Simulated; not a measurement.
# Zn started on a Cu site and Cu started in the widest void in zincblende CuI, 65 atoms, charge 0, part 2 of 2

PAW. The steps go on from the part before.

### 3 r²SCAN on the final geometry

File in.yaml:

```yaml
crystal:
  lattice:
    - [11.881670, 0.000000, 0.000000]
    - [0.000000, 11.881670, 0.000000]
    - [0.000000, 0.000000, 11.881670]
  atoms:
    - { symbol: Cu, position: [0.003908, 0.003715, 0.003745] }
    - { symbol: Cu, position: [0.003920, 0.003718, 0.504636] }
    - { symbol: Cu, position: [0.003943, 0.504596, 0.003788] }
    - { symbol: Cu, position: [0.987780, 0.513504, 0.513517] }
    - { symbol: Cu, position: [0.504795, 0.003740, 0.003777] }
    - { symbol: Cu, position: [0.513701, 0.987595, 0.513527] }
    - { symbol: Cu, position: [0.513706, 0.513509, 0.987557] }
    - { symbol: Cu, position: [0.249883, 0.249689, 0.994267] }
    - { symbol: Cu, position: [0.264476, 0.264301, 0.496390] }
    - { symbol: Cu, position: [0.249325, 0.750045, 0.003949] }
    - { symbol: Cu, position: [0.248350, 0.757778, 0.505885] }
    - { symbol: Cu, position: [0.750243, 0.249124, 0.003945] }
    - { symbol: Cu, position: [0.757979, 0.248161, 0.505888] }
    - { symbol: Cu, position: [0.755050, 0.754851, 0.002086] }
    - { symbol: Cu, position: [0.751117, 0.750930, 0.509923] }
    - { symbol: Cu, position: [0.249860, 0.994157, 0.249682] }
    - { symbol: Cu, position: [0.249340, 0.003930, 0.750126] }
    - { symbol: Cu, position: [0.264585, 0.496340, 0.264409] }
    - { symbol: Cu, position: [0.248369, 0.505834, 0.757772] }
    - { symbol: Cu, position: [0.750268, 0.003926, 0.249173] }
    - { symbol: Cu, position: [0.755038, 0.002059, 0.754880] }
    - { symbol: Cu, position: [0.757930, 0.505830, 0.248191] }
    - { symbol: Cu, position: [0.751160, 0.509907, 0.750971] }
    - { symbol: Cu, position: [0.994355, 0.249672, 0.249671] }
    - { symbol: Cu, position: [0.004120, 0.249150, 0.750135] }
    - { symbol: Cu, position: [0.004117, 0.750053, 0.249159] }
    - { symbol: Cu, position: [0.002256, 0.754846, 0.754875] }
    - { symbol: Cu, position: [0.496538, 0.264388, 0.264369] }
    - { symbol: Cu, position: [0.506033, 0.248173, 0.757784] }
    - { symbol: Cu, position: [0.506032, 0.757739, 0.248179] }
    - { symbol: Cu, position: [0.510101, 0.750957, 0.750966] }
    - { symbol: Cu, position: [0.294036, 0.293838, 0.293854] }
    - { symbol: Zn, position: [0.407265, 0.407062, 0.407109] }
    - { symbol: I, position: [0.129367, 0.129170, 0.129201] }
    - { symbol: I, position: [0.131658, 0.131476, 0.621593] }
    - { symbol: I, position: [0.131707, 0.621522, 0.131538] }
    - { symbol: I, position: [0.125828, 0.629148, 0.629171] }
    - { symbol: I, position: [0.621723, 0.131487, 0.131544] }
    - { symbol: I, position: [0.629344, 0.125636, 0.629177] }
    - { symbol: I, position: [0.629343, 0.629144, 0.125646] }
    - { symbol: I, position: [0.623054, 0.622858, 0.622899] }
    - { symbol: I, position: [0.381361, 0.381173, 0.101900] }
    - { symbol: I, position: [0.378611, 0.378407, 0.642749] }
    - { symbol: I, position: [0.377263, 0.876012, 0.122831] }
    - { symbol: I, position: [0.376622, 0.874768, 0.632355] }
    - { symbol: I, position: [0.876194, 0.377069, 0.122827] }
    - { symbol: I, position: [0.874965, 0.376431, 0.632357] }
    - { symbol: I, position: [0.878749, 0.878550, 0.127300] }
    - { symbol: I, position: [0.878442, 0.878253, 0.628286] }
    - { symbol: I, position: [0.381295, 0.101887, 0.381144] }
    - { symbol: I, position: [0.377268, 0.122824, 0.876068] }
    - { symbol: I, position: [0.378618, 0.642766, 0.378465] }
    - { symbol: I, position: [0.376619, 0.632332, 0.874752] }
    - { symbol: I, position: [0.876230, 0.122811, 0.377105] }
    - { symbol: I, position: [0.878744, 0.127260, 0.878588] }
    - { symbol: I, position: [0.874931, 0.632323, 0.376451] }
    - { symbol: I, position: [0.878474, 0.628257, 0.878302] }
    - { symbol: I, position: [0.102078, 0.381093, 0.381157] }
    - { symbol: I, position: [0.123026, 0.377076, 0.876073] }
    - { symbol: I, position: [0.122994, 0.876019, 0.377097] }
    - { symbol: I, position: [0.127458, 0.878548, 0.878584] }
    - { symbol: I, position: [0.642945, 0.378419, 0.378476] }
    - { symbol: I, position: [0.632535, 0.376427, 0.874752] }
    - { symbol: I, position: [0.632506, 0.874747, 0.376446] }
    - { symbol: I, position: [0.628453, 0.878269, 0.878299] }
  symmetry: { detect: false }
kpoints:
  mp_grid: { grid: [1, 1, 1], shift: [0.25, 0.25, 0.25] }
hamiltonian:
  xc: r2scan
scf:
  occupations: { method: fermi_dirac, width: 0.01 }
output:
  forces: true
  eigenvalues: true
  populations: true
  eigenstates: { kpoints: [[0.25, 0.25, 0.25]], e_range: [-6.0, 6.0], localisation: true }
```

Command:

```sh
dft run in.yaml --threads 4 --pin off --max-ram 42750MiB --runs-dir r --events-out ev --progress --plain --backend cuda --devices 0, --max-vram 37GiB
```

What it wrote:

```text
Pseudopotentials: kind: paw
Functional definition: r2SCAN
  parameter k0 = 0.174
  parameter k1 = 0.065
  parameter a1 = 4.9479
  exchange = r2scan_x(k0 = k0, k1 = k1, a1 = a1)
  correlation = r2scan_c
Crystal: 65 atoms, lattice volume = 1677.384 Å³
Basis set: ecut = 500 eV, 42691 PW (Γ), exchange–correlation on 360×360×360 points (64 copies of the dense FFT grid, shifted against one another)
Bands: 699, of which v1, the nominal top of the filled ones, is band 582 counted from 1 (581 counted from 0)
Symmetry: 1 space group operations
k-points: 1
Non-local potential: Cu, projectors of the file, l = 0: 3, l = 1: 2, l = 2: 3, l = 3: 1
Non-local potential: Zn, projectors of the file, l = 0: 2, l = 1: 2, l = 2: 3, l = 3: 1
Non-local potential: I, projectors of the file, l = 0: 2, l = 1: 2, l = 2: 2, l = 3: 2
PAW form: soft (Blöchl's): semilocal exchange-correlation on the pseudo side does not see the compensation charge
PAW frozen core: Cu, regenerated for the run's functional (the file was generated under x = pbe(κ = 0.804, μ = 0.2195149727645171), c = pbe(β = 0.06672455060314922))
PAW frozen core: Zn, regenerated for the run's functional (the file was generated under x = pbe(κ = 0.804, μ = 0.2195149727645171), c = pbe(β = 0.06672455060314922))
PAW frozen core: I, regenerated for the run's functional (the file was generated under x = pbe(κ = 0.804, μ = 0.2195149727645171), c = pbe(β = 0.06672455060314922))
PAW one-centre angular grid: Cu, 590 points (default); XC on 160 Gauss nodes
PAW one-centre angular grid: Zn, 590 points (default); XC on 261 of its mesh's 2673 points in the sphere
PAW one-centre angular grid: I, 590 points (default); XC on 160 Gauss nodes
Initial density: superposition of atomic densities (neutral atoms: chi_scale 0, normalization atom), corrected by the library's trained network
Initial wavefunctions: pseudopotential atomic-orbital guess
Functional: x = r2scan, c = r2scan; τ floored in thin density (d = 2e-4 eV/Å³)
SCF iter   1: F=—  HF=-456432.382763 eV  |F-HF|=—  |Δ(HF+E_count)|=         —  Δρ=2.35e-2  dr2=5.57e0  dr2_τ=4.10e-2  ethr=1.77e-3  ⟨swp⟩=6.0  Hψ=2652  notcnv=0  defer=99
preconditioner: auto → Resta (q_TF=auto, 2.567 Å⁻¹)  ε∞=6.1  [insulator: Δε(μ)=1.667 eV  Ē_g=9.713 eV  σ=0.010 eV  W_gap=1.00  n_scr=460 (ndim 8)  ℏωp=22.0 eV  f_vac=0.155  D(μ)=0.00/eV (n_scr^D=0)  ε∞_Penn≈6.1]
SCF iter   2: F=—  HF=-456432.187215 eV  |F-HF|=—  |Δ(HF+E_count)|=   1.96e-1  Δρ=1.12e-2  dr2=1.10e0  dr2_τ=4.47e-2  ethr=4.78e-4  ⟨swp⟩=3.0  Hψ=1382  notcnv=0  defer=112
SCF iter   3: F=—  HF=-456431.624867 eV  |F-HF|=—  |Δ(HF+E_count)|=   5.62e-1  Δρ=5.27e-3  dr2=3.17e-1  dr2_τ=2.39e-3  ethr=9.43e-5  ⟨swp⟩=2.0  Hψ=1173  notcnv=0  defer=112
SCF iter   4: F=—  HF=-456431.564841 eV  |F-HF|=—  |Δ(HF+E_count)|=   6.00e-2  Δρ=9.21e-4  dr2=1.16e-2  dr2_τ=4.56e-4  ethr=2.73e-5  ⟨swp⟩=2.0  Hψ=1071  notcnv=0  defer=112
SCF iter   5: F=—  HF=-456431.573104 eV  |F-HF|=—  |Δ(HF+E_count)|=   8.26e-3  Δρ=6.00e-4  dr2=4.54e-3  dr2_τ=8.45e-5  ethr=9.94e-7  ⟨swp⟩=3.0  Hψ=1176  notcnv=0  defer=112
SCF iter   6: F=—  HF=-456431.568152 eV  |F-HF|=—  |Δ(HF+E_count)|=   4.95e-3  Δρ=5.43e-4  dr2=3.55e-3  dr2_τ=3.28e-5  ethr=3.90e-7  ⟨swp⟩=2.0  Hψ=1391  notcnv=0  defer=112
SCF iter   7: F=—  HF=-456431.574748 eV  |F-HF|=—  |Δ(HF+E_count)|=   6.60e-3  Δρ=1.59e-4  dr2=4.60e-4  dr2_τ=6.92e-6  ethr=3.05e-7  ⟨swp⟩=2.0  Hψ=1174  notcnv=0  defer=112
SCF iter   8: F=—  HF=-456431.568099 eV  |F-HF|=—  |Δ(HF+E_count)|=   6.65e-3  Δρ=8.87e-5  dr2=1.10e-4  dr2_τ=1.06e-6  ethr=3.95e-8  ⟨swp⟩=2.0  Hψ=1169  notcnv=0  defer=112
SCF iter   9: F=—  HF=-456431.577286 eV  |F-HF|=—  |Δ(HF+E_count)|=   9.19e-3  Δρ=1.05e-4  dr2=1.20e-4  dr2_τ=7.72e-7  ethr=9.44e-9  ⟨swp⟩=2.0  Hψ=1169  notcnv=0  defer=112
SCF iter  10: F=—  HF=-456431.577268 eV  |F-HF|=—  |Δ(HF+E_count)|=   1.81e-5  Δρ=1.30e-5  dr2=4.98e-6  dr2_τ=5.90e-8  ethr=9.44e-9  ⟨swp⟩=2.0  Hψ=1169  notcnv=0  defer=112
SCF iter  11: F=—  HF=-456431.577270 eV  |F-HF|=—  |Δ(HF+E_count)|=   1.87e-6  Δρ=1.76e-5  dr2=3.44e-6  dr2_τ=1.63e-8  ethr=4.28e-10  ⟨swp⟩=2.0  Hψ=880  notcnv=0  defer=112
SCF iter  12: F=—  HF=-456431.577270 eV  |F-HF|=—  |Δ(HF+E_count)|=   4.31e-7  Δρ=1.36e-5  dr2=1.97e-6  dr2_τ=1.07e-8  ethr=2.95e-10  ⟨swp⟩=2.0  Hψ=1162  notcnv=0  defer=112
SCF iter  13: F=—  HF=-456431.577270 eV  |F-HF|=—  |Δ(HF+E_count)|=   1.99e-7  Δρ=5.63e-6  dr2=3.54e-7  dr2_τ=2.64e-9  ethr=1.70e-10  ⟨swp⟩=2.0  Hψ=1168  notcnv=0  defer=112
SCF iter  14: F=-456431.577270 eV  HF=-456431.577270 eV  |F-HF|=2.80e-8  |Δ(HF+E_count)|=   3.81e-8  Δρ=1.67e-6  dr2=4.40e-8  dr2_τ=5.39e-10  ethr=8.59e-12  ⟨swp⟩=14.0  Hψ=4207  notcnv=0
SCF 1 converged in 14 iterations: F = -456431.577270 eV  dr2 = 4.40e-8
NSCF: frozen V_eff on 1 k-points
SCF converged after 14 iterations
Free energy (F): -456431.577270 eV
Harris-Foulkes:  -456431.577270 eV  (|F-HF|=2.80e-8)
Internal energy: -456431.577270 eV  (E = F + TS)
E sigma→0 (E₀):  -456431.577270 eV
Fermi energy:    10.270607 eV
--- Per-component energies (eV) ---
  E_band       = -28055.763240
  E_kinetic    = 15814.596054
  E_local      = -243531.750337  (includes V_loc(G=0)·N_el)
  E_nonlocal   = 10846.855650
  E_hartree    = 113642.509177
  E_xc         = -6614.069646
  E_vxc        = -8413.643221  (∫ρ·V_xc dr)
  E_paw        = -210815.470702  (= ΣΔE_a)
  E_vpaw       = -30592.306083  (= ΣTr[D̂ρ^β])
  E_aug_tail   = 0.003655  (compensation charges beyond the density's cutoff)
  E_vtau       = 535.443461  (kinetic-family band-sum trace: ∫τ·v_τ [+ j·A + Jᵃ·Aᵃ] dr)
  E_ewald      = -135766.770742
  E_core_change = -7.480378  (= ΣΔE_core)
  E_smearing   = -0.000000  (= −TS)
  E_closure    = -0.000000  (closes the sum)
  Σ components = -456431.577270   (vs F -456431.577270, Δ=0.00e0)
--- Forces (eV/Å), atoms counted from 1 ---
  atom   1  Cu     0.00014981    -0.00015100     0.00015514
  atom   2  Cu     0.00113849     0.00110968     0.00748017
  atom   3  Cu     0.00086098     0.00755950     0.00081697
  atom   4  Cu    -0.00657920     0.00886375     0.00856999
  atom   5  Cu     0.00744634     0.00098016     0.00087033
  atom   6  Cu     0.00853058    -0.00673761     0.00843998
  atom   7  Cu     0.00935148     0.00934215    -0.00656688
  atom   8  Cu    -0.01308255    -0.01339029    -0.00868999
  atom   9  Cu     0.00628982     0.00586119    -0.00674242
  atom  10  Cu    -0.01077495    -0.00665566    -0.00247302
  atom  11  Cu    -0.00859687    -0.00008761     0.00968375
  atom  12  Cu    -0.00723854    -0.01108738    -0.00216631
  atom  13  Cu    -0.00028717    -0.00880826     0.00974616
  atom  14  Cu     0.00127004     0.00126442    -0.00363297
  atom  15  Cu    -0.00403959    -0.00373233     0.01109429
  atom  16  Cu    -0.01351350    -0.00819191    -0.01302407
  atom  17  Cu    -0.01100579    -0.00239252    -0.00731501
  atom  18  Cu     0.00551114    -0.00613676     0.00564547
  atom  19  Cu    -0.00913669     0.00984754    -0.00010553
  atom  20  Cu    -0.00684875    -0.00257270    -0.01063577
  atom  21  Cu     0.00141061    -0.00357941     0.00115214
  atom  22  Cu     0.00011647     0.01016034    -0.00858504
  atom  23  Cu    -0.00414775     0.01148789    -0.00445956
  atom  24  Cu    -0.00817460    -0.01341306    -0.01307839
  atom  25  Cu    -0.00235271    -0.01083766    -0.00715609
  atom  26  Cu    -0.00233223    -0.00700013    -0.01080251
  atom  27  Cu    -0.00369689     0.00142305     0.00111667
  atom  28  Cu    -0.00596610     0.00546012     0.00587464
  atom  29  Cu     0.00984355    -0.00917160    -0.00008502
  atom  30  Cu     0.01006781     0.00020427    -0.00873296
  atom  31  Cu     0.01119357    -0.00401207    -0.00428261
  atom  32  Cu     0.02281340     0.02262902     0.02418138
  atom  33  Zn     0.03674553     0.03711881     0.03678995
  atom  34  I      0.00129171     0.00139517     0.00147132
  atom  35  I      0.00730281     0.00658971    -0.00732620
  atom  36  I      0.00645199    -0.00762550     0.00721392
  atom  37  I      0.02030751    -0.01616805    -0.01585161
  atom  38  I     -0.00736881     0.00760524     0.00630941
  atom  39  I     -0.01585203     0.02042878    -0.01594040
  atom  40  I     -0.01612267    -0.01605906     0.02018943
  atom  41  I     -0.05896173    -0.05920871    -0.05883435
  atom  42  I      0.02259105     0.02216314    -0.09722898
  atom  43  I      0.05943185     0.05975725    -0.03691157
  atom  44  I     -0.00043492     0.00128871    -0.00659292
  atom  45  I     -0.00962473     0.00302443     0.01217650
  atom  46  I      0.00189448    -0.00029728    -0.00602858
  atom  47  I      0.00286506    -0.00964638     0.01236846
  atom  48  I      0.00432458     0.00445067     0.00174289
  atom  49  I      0.00283842     0.00256466     0.00043752
  atom  50  I      0.02301542    -0.09718148     0.02336659
  atom  51  I     -0.00031393    -0.00583119     0.00156024
  atom  52  I      0.06014365    -0.03659062     0.06053068
  atom  53  I     -0.00970233     0.01229190     0.00298096
  atom  54  I      0.00087241    -0.00649283    -0.00062956
  atom  55  I      0.00403500     0.00192953     0.00419876
  atom  56  I      0.00314537     0.01158799    -0.00992881
  atom  57  I      0.00274654     0.00026342     0.00289649
  atom  58  I     -0.09755834     0.02352557     0.02281993
  atom  59  I     -0.00623094    -0.00046020     0.00111550
  atom  60  I     -0.00618451     0.00145296    -0.00033517
  atom  61  I      0.00189809     0.00411674     0.00449674
  atom  62  I     -0.03626049     0.06004477     0.05994590
  atom  63  I      0.01195676    -0.00995814     0.00324516
  atom  64  I      0.01230541     0.00296268    -0.00946755
  atom  65  I      0.00021773     0.00270697     0.00291044
  max |Σ_I F_I| component: 1.60e-5 eV/Å
--- Band table (eV) ---
  k-point 0: bands = [... 570 lower levels ..., "8.3153", "8.3320", "8.3320", "8.4373", "8.4630", "8.4630", "8.5085", "8.5167", "8.5167", "8.8394", "8.8394", "9.5210", "11.0202", "11.5579", "11.5583", "11.5701", "11.7679", "12.0402", "12.0598", "12.0600", "12.2730", "12.2731", "12.2946", "12.3766", ... 105 higher levels ...]
--- Löwdin populations: 65 sites ---
  site symbol       q [e]
     0     Cu     18.5234
     1     Cu     18.5237
     2     Cu     18.5237
     3     Cu     18.5199
     4     Cu     18.5237
     5     Cu     18.5199
     6     Cu     18.5198
     7     Cu     18.5211
     8     Cu     18.5569
     9     Cu     18.5223
    10     Cu     18.5177
    11     Cu     18.5223
    12     Cu     18.5177
    13     Cu     18.5229
    14     Cu     18.5250
    15     Cu     18.5211
    16     Cu     18.5223
    17     Cu     18.5571
    18     Cu     18.5177
    19     Cu     18.5223
    20     Cu     18.5229
    21     Cu     18.5177
    22     Cu     18.5250
    23     Cu     18.5211
    24     Cu     18.5223
    25     Cu     18.5223
    26     Cu     18.5229
    27     Cu     18.5570
    28     Cu     18.5177
    29     Cu     18.5177
    30     Cu     18.5250
    31     Cu     18.6821
    32     Zn     11.2604
    33      I     17.2910
    34      I     17.2940
    35      I     17.2940
    36      I     17.2860
    37      I     17.2940
    38      I     17.2860
    39      I     17.2861
    40      I     17.3509
    41      I     17.3063
    42      I     17.3713
    43      I     17.2892
    44      I     17.2886
    45      I     17.2892
    46      I     17.2885
    47      I     17.2918
    48      I     17.2894
    49      I     17.3063
    50      I     17.2893
    51      I     17.3713
    52      I     17.2885
    53      I     17.2892
    54      I     17.2918
    55      I     17.2886
    56      I     17.2894
    57      I     17.3063
    58      I     17.2893
    59      I     17.2892
    60      I     17.2918
    61      I     17.3713
    62      I     17.2885
    63      I     17.2886
    64      I     17.2894
  spilling = 0.005292 (of n_electrons = 1164.000000)
```

Wall time 12 s (1 × NVIDIA H100 80GB HBM3 with 4 threads of AMD EPYC 7R13, shared host); peak host memory 4.5 GiB.

Spacing of the frontier levels at the single k point (¼, ¼, ¼): 1.50 eV (9.521 to 11.020 eV). This point lies off Γ, so the spacing can exceed the gap by much.

The states next to the gap (eigenstates.tsv), from the top filled level:

```
level (eV)  spin  filling  atoms sharing it  main element  its share  largest atom
      0.00  both     2.00              15.2            Cu       0.51   Zn33 (0.14)
      1.50  both     0.00              15.4            Cu       0.56   Cu32 (0.19)
      2.04  both     0.00              15.7            Cu       0.54   Cu18 (0.13)
      2.04  both     0.00              15.7            Cu       0.54    Cu9 (0.17)
      2.05  both     0.00              48.9            Cu       0.60             –
```

The largest force by r²SCAN is 0.10 eV/Å, on I58: the geometry is not this level's minimum.

### 4 Outcome

The summary covers parts 1 to 2.

```
             level        time  top filled to lowest empty (eV)
PBEsol, relaxation  31 s (GPU)                             1.18
            r²SCAN  12 s (GPU)                             1.50
```

```
     quantity                              value
   relaxation  15 recorded steps, 1.83 eV gained
largest shift                      1.97 Å (Zn33)
```

The relaxation lowers the energy by 1.83 eV; the largest shift is 1.97 Å (Zn33). A shift this large means that the defect left the place where it started, so the values belong to the end structure, not to the one named. No spin–orbit coupling is included; with elements this heavy it would shift the edges.
